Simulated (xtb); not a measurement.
# CH5NSeSi (SMILES [SiH3]/N=C\[SeH]): a chain of runs, part 2 of 2

xtb 6.7.1. The steps go on from the part before.

### 4 An optimisation with harmonic vibrations at GFN2-xTB (run 4)

The input, geom.xyz:

```xyz
9

Si    -0.107050     1.138990    -0.804180
N     -0.571050    -0.491320    -0.527830
C     -0.372760    -1.406060     0.274820
Se     0.735110    -1.435860     1.860640
H      0.493490     1.086330    -2.131760
H     -1.373090     1.858750    -0.730860
H      0.851140     1.700130     0.165620
H     -0.847380    -2.378940     0.157870
H      1.191580    -0.072010     1.735680
```

The run is started by

```
$ xtb geom.xyz --ohess tight > out.txt
```

Log (excerpt; [...] marks lines left out):

```text
* xtb version 6.7.1
[...]
          :  # basis functions                  33          :
[...]
          :  # electrons                        24          :
[...]
          :  Hamiltonian                  GFN2-xTB          :
[...]
          :  net charge                          0          :
          :  unpaired electrons                  0          :
[...]
   *** convergence criteria satisfied after 13 iterations ***
[...]
   *** GEOMETRY OPTIMIZATION CONVERGED AFTER 1 ITERATIONS ***
[...]
   *** convergence criteria satisfied after 3 iterations ***
[...]
         ::                     SUMMARY                     ::
         :::::::::::::::::::::::::::::::::::::::::::::::::::::
         :: total energy             -12.510929220198 Eh    ::
         :: gradient norm              0.000160588508 Eh/a0 ::
         :: HOMO-LUMO gap              2.993607057986 eV    ::
         ::.................................................::
         :: SCC energy               -12.639309364812 Eh    ::
         :: -> isotropic ES            0.020932697413 Eh    ::
         :: -> anisotropic ES          0.003971395223 Eh    ::
         :: -> anisotropic XC          0.008132272409 Eh    ::
         :: -> dispersion             -0.006162311860 Eh    ::
         :: repulsion energy           0.128380144614 Eh    ::
         :: add. restraining           0.000000000000 Eh    ::
         :: total charge               0.000000000000 e     ::
         :::::::::::::::::::::::::::::::::::::::::::::::::::::
[...]
        12        2.0000           -0.3860912             -10.5061 (HOMO)
        13                         -0.2760781              -7.5125 (LUMO)
[...]
molecular dipole:
                 x           y           z       tot (Debye)
 q only:        0.028       0.478      -0.230
   full:        0.026       0.360      -0.169       1.013
molecular quadrupole (traceless):
[...]
          | TOTAL ENERGY              -12.510929220198 Eh   |
          | TOTAL ENTHALPY            -12.452816364520 Eh   |
          | TOTAL FREE ENERGY         -12.491763167481 Eh   |
          | GRADIENT NORM               0.000160584421 Eh/α |
[...]
```

Standard error:

```text
normal termination of xtb
```

It also wrote vibspectrum:

```text
$vibrational spectrum
#  mode     symmetry     wave number   IR intensity    selection rules
#                         cm**(-1)      (km*mol⁻¹)        IR
     1                      -0.00         0.00000          -
     2                      -0.00         0.00000          -
     3                      -0.00         0.00000          -
     4                      -0.00         0.00000          -
     5                       0.00         0.00000          -
     6                       0.00         0.00000          -
     7        a             85.19         0.07923         YES
     8        a            123.42         0.20411         YES
     9        a            222.07         0.01352         YES
    10        a            334.99        12.87013         YES
    11        a            362.73        13.16657         YES
    12        a            494.10        76.62175         YES
    13        a            555.34        99.52107         YES
    14        a            599.64        95.38608         YES
    15        a            719.62       124.47738         YES
    16        a            740.04       274.47824         YES
    17        a            759.79        42.22736         YES
    18        a            794.45        15.44912         YES
    19        a            802.13       164.16232         YES
    20        a            817.11       393.85140         YES
    21        a           1252.65        68.80783         YES
    22        a           1755.37       793.78517         YES
    23        a           2070.10       323.90832         YES
    24        a           2149.39       306.88038         YES
    25        a           2303.01       159.67882         YES
    26        a           2307.21       335.51613         YES
    27        a           2924.35        33.81784         YES
$end
```

It also wrote xtbopt.xyz:

```text
9
 energy: -12.510929220198 gnorm: 0.000160588508 xtb: 6.7.1
Si          -0.10704684339223        1.13898915695096       -0.80418161423145
N           -0.57105441501031       -0.49131793120920       -0.52782714914027
C           -0.37276640279172       -1.40605756856543        0.27482375521342
Se           0.73510897672466       -1.43586060160968        1.86063994001632
H            0.49348824672854        1.08632369549173       -2.13176361859236
H           -1.37308281878125        1.85875591387614       -0.73085845113690
H            0.85114947995703        1.70012583247389        0.16561406167304
H           -0.84739190499774       -2.37893528756022        0.15787710994657
H            1.19158568161538       -0.07201320979584        1.73567596626908
```

Wall time 0.23 s (1 thread of Intel Xeon 6975P-C (Granite Rapids), shared host).

### 5 Summary of results

This closing draws on all 2 parts.

| quantity | value |
| --- | --- |
| run 1, GFN2-xTB: total energy at the end | -12.50375 Eh |
| run 1, GFN2-xTB: dipole moment | 1.58 D |
| run 1, GFN2-xTB: HOMO energy | -10.41 eV |
| run 1, GFN2-xTB: LUMO energy | -7.85 eV |
| run 1, GFN2-xTB: HOMO–LUMO gap | 2.55 eV |
| run 1, GFN2-xTB: dispersion energy | -15.87 kJ/mol |
| run 1, GFN2-xTB: mean polarisability (D4 model) | 77.0 bohr³ |
| run 3, GFN2-xTB: total energy at the end | -12.51093 Eh |
| run 3, GFN2-xTB: dipole moment | 1.02 D |
| run 3, GFN2-xTB: HOMO energy | -10.51 eV |
| run 3, GFN2-xTB: LUMO energy | -7.51 eV |
| run 3, GFN2-xTB: HOMO–LUMO gap | 2.99 eV |
| run 3, GFN2-xTB: dispersion energy | -16.17 kJ/mol |
| run 3, GFN2-xTB: mean polarisability (D4 model) | 77.4 bohr³ |
| run 3, GFN2-xTB: lowest harmonic wavenumber | 86 cm⁻¹ |
| run 3, GFN2-xTB: highest harmonic wavenumber | 2924 cm⁻¹ |
| run 3, GFN2-xTB: zero-point energy | 132.6 kJ/mol |
| run 4, GFN2-xTB: total energy at the end | -12.51093 Eh |
| run 4, GFN2-xTB: dipole moment | 1.01 D |
| run 4, GFN2-xTB: dispersion energy | -16.18 kJ/mol |
| run 4, GFN2-xTB: lowest harmonic wavenumber | 85 cm⁻¹ |

In words: Mulliken charges (run 1, GFN2-xTB) run from -0.29 on Se4 to +0.47 on Si1. All 21 modes (run 3, GFN2-xTB) are real, so the shape is a minimum at this level. Mulliken charges (run 3, GFN2-xTB) run from -0.28 on N2 to +0.47 on Si1. All 21 modes (run 4, GFN2-xTB) are real, so the shape is a minimum at this level. Mulliken charges (run 4, GFN2-xTB) run from -0.28 on N2 to +0.47 on Si1.
